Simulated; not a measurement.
# MnZn: magnetic order and moments

One table from this session's results is given with a row withheld; the runs are named, their logs left out.

Method: DFT PBE, scalar-relativistic, plane waves, PAW.

### The structure to begin with

The structure is cubic, space group Pm-3m (No. 221). Conventional cell: a = 3.070 Å, b = 3.070 Å, c = 3.070 Å, α = 90.00°, β = 90.00°, γ = 90.00°. Mn (site symmetry m-3m) is surrounded by 8 Zn at 2.66 Å. Zn (site symmetry m-3m) is surrounded by 8 Mn at 2.66 Å.

Coordinates:

```
CELL_PARAMETERS angstrom
3.07000 0.00000 0.00000
0.00000 3.07000 0.00000
0.00000 0.00000 3.07000
ATOMIC_POSITIONS crystal
Mn 0.00000 0.00000 0.00000
Zn 0.50000 0.50000 0.50000
```

The structure comes from the Crystallography Open Database; it is used as listed.

The first run:

File input.yaml:

```yaml
crystal:
  lattice:
    - [3.07, 0.0, 0.0]
    - [0.0, 3.07, 0.0]
    - [0.0, 0.0, 3.07]
  atoms:
    - { symbol: Mn, position: [0.0, 0.0, 0.0], spin: 4.0 }
    - { symbol: Zn, position: [0.5, 0.5, 0.5] }
basis:
  ecutwfc: 420
kpoints:
  mp_grid: { grid: [6, 6, 6] }
hamiltonian:
  xc: pbe
scf:
  occupations: { method: gaussian, width: 0.1 }
output:
  forces: true
  stress: true
  eigenvalues: true
  populations: true
magnetization:
  spin_polarized: true
```

Run with:

```
$ dft run input.yaml --threads 1 --pin off --max-ram 2560MiB --backend cpu --events-out ev --progress --plain --runs-dir out
```

Among the steps run: Probe: one point at the start; Base run on a denser mesh; Magnetic start: no spin polarisation; Magnetic start: ferromagnetic; Start: large parallel starting moments; Start: antiferromagnetic, doubled cell, propagation vector (0, 0, 1/2); Start: antiferromagnetic, doubled cell, propagation vector (0, 1/2, 1/2); Magnetic start: antiferromagnetic, doubled cell, propagation vector (1/2, 1/2, 1/2); Magnetic start: small parallel starting moments.

One table of the session follows, with a row left open; its other results are not shown here.

It belongs to the step «Which state is lowest». 

```
                                                              start  energy above the lowest (meV/atom)  pressure (GPa)
antiferromagnetic, doubled cell, propagation vector (1/2, 1/2, 1/2)                                0.00            -4.1
                                                      ferromagnetic                                28.9            -5.0
                                    large parallel starting moments                                28.9            -5.0
                                    small parallel starting moments                                28.9            -5.0
    antiferromagnetic, doubled cell, propagation vector (0, 0, 1/2)                                   ?               ?
  antiferromagnetic, doubled cell, propagation vector (0, 1/2, 1/2)                                 111            -2.7
                                                            no spin                                 525           -18.7
```

**Question.** Estimate the row for antiferromagnetic, doubled cell, propagation vector (0, 0, 1/2).

The run gave: energy above the lowest (meV/atom): 56.4; pressure (GPa): -3.2. In the column «energy above the lowest (meV/atom)» it lies between small parallel starting moments (28.9) and antiferromagnetic, doubled cell, propagation vector (0, 1/2, 1/2) (111).

Cost: 9 of the runs behind this (PBE single point; inputs of 2 to 4 atoms) took 5.3 s to 2.5 min of wall time each (median 29 s), on one thread of Arm Neoverse N1. The hosts were shared with other jobs. The program was a development build.
